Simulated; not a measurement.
# C₇H₁₁N: geometry at several levels, part 2 of 2

Wanted for C₇H₁₁N: geometry at several levels.

Gaussian bases. Earlier steps stand in the parts before.

## Step 4: Relaxation, HF/6-31G*

The input, input.yaml:

```yaml
crystal:
  periodic: [false, false, false]
  atoms:
    - { symbol: C, position_ang: [2.4546811, -0.56061576, -0.31686599] }
    - { symbol: C, position_ang: [1.16188175, 0.11809608, -0.00170137] }
    - { symbol: C, position_ang: [0.91564894, 1.38347904, 0.52291649] }
    - { symbol: C, position_ang: [-0.49709067, 1.54007579, 0.63636906] }
    - { symbol: C, position_ang: [-1.09246836, 0.36802348, 0.1793104] }
    - { symbol: C, position_ang: [-2.53525771, -0.00694082, 0.08385524] }
    - { symbol: "N", position_ang: [-0.07074513, -0.48830094, -0.21470185] }
    - { symbol: C, position_ang: [-0.2584935, -1.84218683, -0.68885879] }
    - { symbol: H, position_ang: [3.2935244, 0.11394496, -0.062089] }
    - { symbol: H, position_ang: [2.55593012, -0.81984539, -1.39452882] }
    - { symbol: H, position_ang: [2.60150697, -1.50233594, 0.25705261] }
    - { symbol: H, position_ang: [1.68735002, 2.11485474, 0.78958931] }
    - { symbol: H, position_ang: [-1.03915963, 2.41714572, 1.00846462] }
    - { symbol: H, position_ang: [-2.79168657, -0.90359588, 0.69051487] }
    - { symbol: H, position_ang: [-2.85915726, -0.21925697, -0.95960174] }
    - { symbol: H, position_ang: [-3.15585745, 0.82993324, 0.45548096] }
    - { symbol: H, position_ang: [-1.21723508, -1.92775761, -1.23494971] }
    - { symbol: H, position_ang: [-0.26846156, -2.5822973, 0.14228611] }
    - { symbol: H, position_ang: [0.55479962, -2.12101962, -1.38578239] }
basis:
  gaussian: { orbitals: "6-31G*" }
hamiltonian:
  xc: hf
relax:
  f_tol: 0.004
  max_steps: 150
```

The run is started by

```sh
> dft run input.yaml --threads 4 --pin off --max-ram 10240MiB --backend cpu --events-out ev --progress --plain --runs-dir out
```

The log of the run (excerpt; [...] marks lines left out):

```text
Warning: RAYON_NUM_THREADS=4 ignored (pool sized by the plan → 4); use --threads N
[...]
Functional definition: HF
[...]
1696 factors; integrals over basis functions are off by at most 4.1e-4 eV
[...]
mean field -8868.43358849 eV, -325.9089231367 hartree, gradient 2.6e-5 eV, S^2 0.000000; 0 other end points of the search recorded, 0 dependent functions left out
[...]
reference -8868.43358849 eV, -325.9089231367 hartree; 30, 30 occupied and 112, 112 virtual orbitals, 1696 factors
relax step   1: F+E_penalty+E_count = -8868.43358849 eV  Δ(F+E_penalty+E_count) = +0.000e0 eV  max|allowed force component| = 1.516e0 eV/Å  Δτ_max = 0.0000 Å  (36 SCF iters, accepted)
[...]
relax step   7: F+E_penalty+E_count = -8868.64254968 eV  Δ(F+E_penalty+E_count) = -4.694e-6 eV  max|allowed force component| = 1.563e-2 eV/Å  Δτ_max = 0.0045 Å  (27 SCF iters, accepted)
[...]
Atom 9 at     2.549752    -0.771882    -1.379605 Å, force     0.000252    -0.000321    -0.000247 eV/Å
Atom 10 at     2.574947    -1.479842     0.225182 Å, force    -0.000291    -0.000028    -0.000055 eV/Å
Atom 11 at     1.662063     2.068161     0.776764 Å, force     0.000096     0.000027    -0.000048 eV/Å
Atom 12 at    -1.026946     2.366372     0.992580 Å, force    -0.000207     0.000125     0.000066 eV/Å
Atom 13 at    -2.766040    -0.886799     0.654778 Å, force     0.000093    -0.000313    -0.000103 eV/Å
Atom 14 at    -2.840397    -0.174446    -0.946571 Å, force    -0.000211    -0.000157    -0.000151 eV/Å
Atom 15 at    -3.122601     0.818418     0.468158 Å, force     0.000204     0.000019    -0.000243 eV/Å
Atom 16 at    -1.194185    -1.934381    -1.205425 Å, force    -0.000026     0.000054     0.000081 eV/Å
Atom 17 at    -0.263949    -2.546765     0.155645 Å, force    -0.000072     0.000378     0.000310 eV/Å
Atom 18 at     0.536129    -2.123404    -1.352245 Å, force    -0.000011     0.000163     0.000168 eV/Å
Dipole moment:    -0.056957    -0.403133    -0.151163 e Å
```

Run time: 18 s. Hardware: 4 threads of Arm Neoverse V2, shared host; peak memory 0.42 GiB.

The steps of the relaxation:

| step | energy from step 1 (eV) | largest force component (eV/Å) |
| --- | --- | --- |
| 1 | 0.0000 | 1.5160 |
| 2 | -0.1962 | 0.5431 |
| 3 | -0.2086 | 0.0826 |
| 4 | -0.2089 | 0.0258 |
| 5 | -0.2090 | 0.0105 |
| 6 | -0.2090 | 0.0113 |
| 7 | -0.2090 | 0.0156 |
| 8 | -0.2090 | 0.0013 |

Step 1 is the start.

Before: Bond lengths (14 of 19 bonds, heavy atoms first): C1–C2 1.494 Å, C2–C3 1.392 Å, C3–C4 1.426 Å, C4–C5 1.392 Å, C5–C6 1.494 Å, C2–N7 1.390 Å, C5–N7 1.390 Å, N7–C8 1.447 Å, C1–H9 1.106 Å, C1–H10 1.113 Å, C1–H11 1.113 Å, C3–H12 1.096 Å, C4–H13 1.096 Å, C6–H14 1.113 Å. Angles (14 of 33 angles, heavy atoms first): C1–C2–C3 130.2°, C1–C2–N7 122.5°, C3–C2–N7 107.3°, C2–C3–C4 107.8°, C3–C4–C5 107.8°, C4–C5–C6 130.2°, C4–C5–N7 107.3°, C6–C5–N7 122.5°, C2–N7–C5 109.9°, C2–N7–C8 125.0°, C5–N7–C8 125.0°, C2–C1–H9 109.3°, C2–C1–H10 112.9°, C2–C1–H11 113.0°.

After: Bond lengths (14 of 19 bonds, heavy atoms first): C1–C2 1.498 Å, C2–C3 1.357 Å, C3–C4 1.425 Å, C4–C5 1.357 Å, C5–C6 1.498 Å, C2–N7 1.375 Å, C5–N7 1.375 Å, N7–C8 1.444 Å, C1–H9 1.083 Å, C1–H10 1.087 Å, C1–H11 1.087 Å, C3–H12 1.072 Å, C4–H13 1.072 Å, C6–H14 1.087 Å. Angles (14 of 33 angles, heavy atoms first): C1–C2–C3 129.4°, C1–C2–N7 122.7°, C3–C2–N7 108.0°, C2–C3–C4 107.5°, C3–C4–C5 107.5°, C4–C5–C6 129.4°, C4–C5–N7 108.0°, C6–C5–N7 122.7°, C2–N7–C5 109.1°, C2–N7–C8 125.3°, C5–N7–C8 125.3°, C2–C1–H9 109.2°, C2–C1–H10 112.3°, C2–C1–H11 112.3°.

## Step 5: Relaxation, LDA/def2-SVP

input.yaml: that of step 4 with these lines changed.

```diff
@@ -23,5 +23,5 @@
 basis:
-  gaussian: { orbitals: "6-31G*" }
+  gaussian: { orbitals: def2-SVP }
 hamiltonian:
-  xc: hf
+  xc: lda
 relax:
```

The run is started by

```sh
> dft run input.yaml --threads 4 --pin off --max-ram 10240MiB --backend cpu --events-out ev --progress --plain --runs-dir out
```

The log of the run (excerpt; [...] marks lines left out):

```text
Warning: RAYON_NUM_THREADS=4 ignored (pool sized by the plan → 4); use --threads N
[...]
Functional definition: SPW92
[...]
1916 factors; their error is unknown
[...]
mean field -8840.71323664 eV, -324.8902189960 hartree, gradient 2.4e-5 eV, S^2 0.000000; 0 other end points of the search recorded, 0 dependent functions left out
[...]
reference -8840.71327299 eV, -324.8902203317 hartree; 30, 30 occupied and 137, 137 virtual orbitals, 1916 factors
relax step   1: F+E_penalty+E_count = -8840.71323664 eV  Δ(F+E_penalty+E_count) = +0.000e0 eV  max|allowed force component| = 6.675e-1 eV/Å  Δτ_max = 0.0000 Å  (32 SCF iters, accepted)
[...]
relax step   4: F+E_penalty+E_count = -8840.74854810 eV  Δ(F+E_penalty+E_count) = -1.253e-4 eV  max|allowed force component| = 1.144e-2 eV/Å  Δτ_max = 0.0036 Å  (31 SCF iters, accepted)
[...]
Atom 9 at     2.511828    -0.835480    -1.394978 Å, force    -0.000455    -0.000628     0.000392 eV/Å
Atom 10 at     2.569021    -1.505432     0.264116 Å, force     0.000078     0.000288     0.000544 eV/Å
Atom 11 at     1.685666     2.109826     0.788418 Å, force     0.000516    -0.000679    -0.000118 eV/Å
Atom 12 at    -1.038867     2.411831     1.007226 Å, force    -0.000682    -0.000489    -0.000155 eV/Å
Atom 13 at    -2.759971    -0.913760     0.692386 Å, force     0.000018     0.000265     0.000544 eV/Å
Atom 14 at    -2.820167    -0.244102    -0.966805 Å, force     0.000400    -0.000681     0.000345 eV/Å
Atom 15 at    -3.142098     0.815971     0.436468 Å, force     0.000175     0.000408    -0.000453 eV/Å
Atom 16 at    -1.216430    -1.895572    -1.227730 Å, force    -0.000179     0.000379    -0.000159 eV/Å
Atom 17 at    -0.266230    -2.565738     0.143792 Å, force     0.000021    -0.000094    -0.000339 eV/Å
Atom 18 at     0.561808    -2.089476    -1.379540 Å, force     0.000182     0.000325    -0.000318 eV/Å
Dipole moment:    -0.062192    -0.435494    -0.171754 e Å
```

It took 9.5 s on 4 threads of Arm Neoverse V2, shared host; peak memory 0.24 GiB.

Step by step:

```
step  energy from step 1 (eV)  largest force component (eV/Å)
   1                   0.0000                          0.6675
   2                  -0.0311                          0.3172
   3                  -0.0352                          0.0448
   4                  -0.0353                          0.0114
   5                  -0.0353                          0.0031
```

Step 1 is the start.

Before: Bond lengths (14 of 19 bonds, heavy atoms first): C1–C2 1.494 Å, C2–C3 1.392 Å, C3–C4 1.426 Å, C4–C5 1.392 Å, C5–C6 1.494 Å, C2–N7 1.390 Å, C5–N7 1.390 Å, N7–C8 1.447 Å, C1–H9 1.106 Å, C1–H10 1.113 Å, C1–H11 1.113 Å, C3–H12 1.096 Å, C4–H13 1.096 Å, C6–H14 1.113 Å. Angles (14 of 33 angles, heavy atoms first): C1–C2–C3 130.2°, C1–C2–N7 122.5°, C3–C2–N7 107.3°, C2–C3–C4 107.8°, C3–C4–C5 107.8°, C4–C5–C6 130.2°, C4–C5–N7 107.3°, C6–C5–N7 122.5°, C2–N7–C5 109.9°, C2–N7–C8 125.0°, C5–N7–C8 125.0°, C2–C1–H9 109.3°, C2–C1–H10 112.9°, C2–C1–H11 113.0°.

After: Bond lengths (14 of 19 bonds, heavy atoms first): C1–C2 1.477 Å, C2–C3 1.384 Å, C3–C4 1.416 Å, C4–C5 1.384 Å, C5–C6 1.477 Å, C2–N7 1.375 Å, C5–N7 1.375 Å, N7–C8 1.427 Å, C1–H9 1.109 Å, C1–H10 1.116 Å, C1–H11 1.115 Å, C3–H12 1.099 Å, C4–H13 1.099 Å, C6–H14 1.115 Å. Angles (14 of 33 angles, heavy atoms first): C1–C2–C3 130.7°, C1–C2–N7 122.0°, C3–C2–N7 107.3°, C2–C3–C4 107.6°, C3–C4–C5 107.6°, C4–C5–C6 130.7°, C4–C5–N7 107.3°, C6–C5–N7 122.0°, C2–N7–C5 110.1°, C2–N7–C8 124.9°, C5–N7–C8 124.9°, C2–C1–H9 109.6°, C2–C1–H10 112.9°, C2–C1–H11 113.0°.

## Step 6: Relaxation, PBE-D4/def2-SVP

input.yaml: that of step 5 with these lines changed.

```diff
@@ -25,3 +25,4 @@
 hamiltonian:
-  xc: lda
+  xc: pbe
+  dispersion: d4
 relax:
```

The run is started by

```sh
> dft run input.yaml --threads 4 --pin off --max-ram 10240MiB --backend cpu --events-out ev --progress --plain --runs-dir out
```

The log of the run (excerpt; [...] marks lines left out):

```text
Warning: RAYON_NUM_THREADS=4 ignored (pool sized by the plan → 4); use --threads N
[...]
[... 1 set-up line as earlier in the session ...]
[...]
1916 factors; their error is unknown
[...]
mean field -8910.31734497 eV, -327.4481227978 hartree, gradient 6.9e-5 eV, S^2 0.000000; 0 other end points of the search recorded, 0 dependent functions left out
[...]
reference -8910.31738417 eV, -327.4481242381 hartree; 30, 30 occupied and 137, 137 virtual orbitals, 1916 factors
relax step   1: F+E_penalty+E_count = -8910.80231642 eV  Δ(F+E_penalty+E_count) = +0.000e0 eV  max|allowed force component| = 2.676e-2 eV/Å  Δτ_max = 0.0000 Å  (32 SCF iters, accepted)
[...]
relax step   2: F+E_penalty+E_count = -8910.80237918 eV  Δ(F+E_penalty+E_count) = -6.276e-5 eV  max|allowed force component| = 1.026e-2 eV/Å  Δτ_max = 0.0019 Å  (23 SCF iters, accepted)
[...]
Atom 9 at     2.558185    -0.818662    -1.394067 Å, force     0.000082    -0.000717    -0.000401 eV/Å
Atom 10 at     2.601416    -1.501535     0.257825 Å, force     0.000253    -0.000154    -0.000196 eV/Å
Atom 11 at     1.687069     2.114639     0.789583 Å, force    -0.000359    -0.000144     0.000299 eV/Å
Atom 12 at    -1.038947     2.416854     1.008511 Å, force     0.000356    -0.000201     0.000124 eV/Å
Atom 13 at    -2.791251    -0.902848     0.691201 Å, force    -0.000343    -0.000102    -0.000160 eV/Å
Atom 14 at    -2.860987    -0.217603    -0.958869 Å, force    -0.000270    -0.000648    -0.000362 eV/Å
Atom 15 at    -3.157515     0.830046     0.455497 Å, force     0.000585     0.000375     0.000430 eV/Å
Atom 16 at    -1.217013    -1.928638    -1.235235 Å, force    -0.000474    -0.000098    -0.000081 eV/Å
Atom 17 at    -0.268403    -2.582756     0.142383 Å, force    -0.000037    -0.000491    -0.000187 eV/Å
Atom 18 at     0.554150    -2.121803    -1.386204 Å, force     0.000420    -0.000203    -0.000254 eV/Å
Dipole moment:    -0.061136    -0.428945    -0.167708 e Å
```

Run time: 10 s. Hardware: 4 threads of Arm Neoverse V2, shared host; peak memory 0.25 GiB.

Relaxation path:

| step | E - E(step 1) (eV) | largest force component (eV/Å) |
| --- | --- | --- |
| 1 | 0.0000 | 0.0268 |
| 2 | -0.0001 | 0.0103 |
| 3 | -0.0001 | 0.0029 |

Step 1 is the start.

Before: Bond lengths (14 of 19 bonds, heavy atoms first): C1–C2 1.494 Å, C2–C3 1.392 Å, C3–C4 1.426 Å, C4–C5 1.392 Å, C5–C6 1.494 Å, C2–N7 1.390 Å, C5–N7 1.390 Å, N7–C8 1.447 Å, C1–H9 1.106 Å, C1–H10 1.113 Å, C1–H11 1.113 Å, C3–H12 1.096 Å, C4–H13 1.096 Å, C6–H14 1.113 Å. Angles (14 of 33 angles, heavy atoms first): C1–C2–C3 130.2°, C1–C2–N7 122.5°, C3–C2–N7 107.3°, C2–C3–C4 107.8°, C3–C4–C5 107.8°, C4–C5–C6 130.2°, C4–C5–N7 107.3°, C6–C5–N7 122.5°, C2–N7–C5 109.9°, C2–N7–C8 125.0°, C5–N7–C8 125.0°, C2–C1–H9 109.3°, C2–C1–H10 112.9°, C2–C1–H11 113.0°.

After: Bond lengths (14 of 19 bonds, heavy atoms first): C1–C2 1.494 Å, C2–C3 1.392 Å, C3–C4 1.426 Å, C4–C5 1.392 Å, C5–C6 1.494 Å, C2–N7 1.390 Å, C5–N7 1.390 Å, N7–C8 1.446 Å, C1–H9 1.106 Å, C1–H10 1.113 Å, C1–H11 1.113 Å, C3–H12 1.096 Å, C4–H13 1.096 Å, C6–H14 1.113 Å. Angles (14 of 33 angles, heavy atoms first): C1–C2–C3 130.2°, C1–C2–N7 122.5°, C3–C2–N7 107.3°, C2–C3–C4 107.8°, C3–C4–C5 107.8°, C4–C5–C6 130.1°, C4–C5–N7 107.3°, C6–C5–N7 122.5°, C2–N7–C5 109.8°, C2–N7–C8 125.0°, C5–N7–C8 125.0°, C2–C1–H9 109.4°, C2–C1–H10 112.9°, C2–C1–H11 112.9°.

## Step 7: Geometries side by side

```tsv
level	C1–C2 (Å)	C2–C3 (Å)	C2–N7 (Å)	rotational constants (MHz)	dipole (D)	CPU time
HF/STO-3G	1.5147	1.3525	1.4004	3307.8, 1948.6, 1255.1	2.06	21 s
HF/6-31G*	1.4975	1.3567	1.3747	3372.2, 1990.7, 1281.7	2.09	67 s
LDA/def2-SVP	1.4774	1.3840	1.3753	3335.9, 2008.9, 1284.9	2.27	35 s
PBE-D4/def2-SVP	1.4937	1.3918	1.3903	3285.1, 1964.9, 1259.4	2.23	38 s
```

Constants are for the commonest isotopes at the equilibrium geometry; times are CPU times of the relaxations.

## Step 8: Summary of results

This closing draws on all 2 parts.

| quantity | value |
| --- | --- |
| C1–C2 at PBE-D4/def2-SVP | 1.494 Å |
| C2–C3 at PBE-D4/def2-SVP | 1.392 Å |
| C2–N7 at PBE-D4/def2-SVP | 1.390 Å |

**Reading.** The C1–C2 distance spreads over 0.037 Å, from LDA/def2-SVP (shortest) to HF/STO-3G.
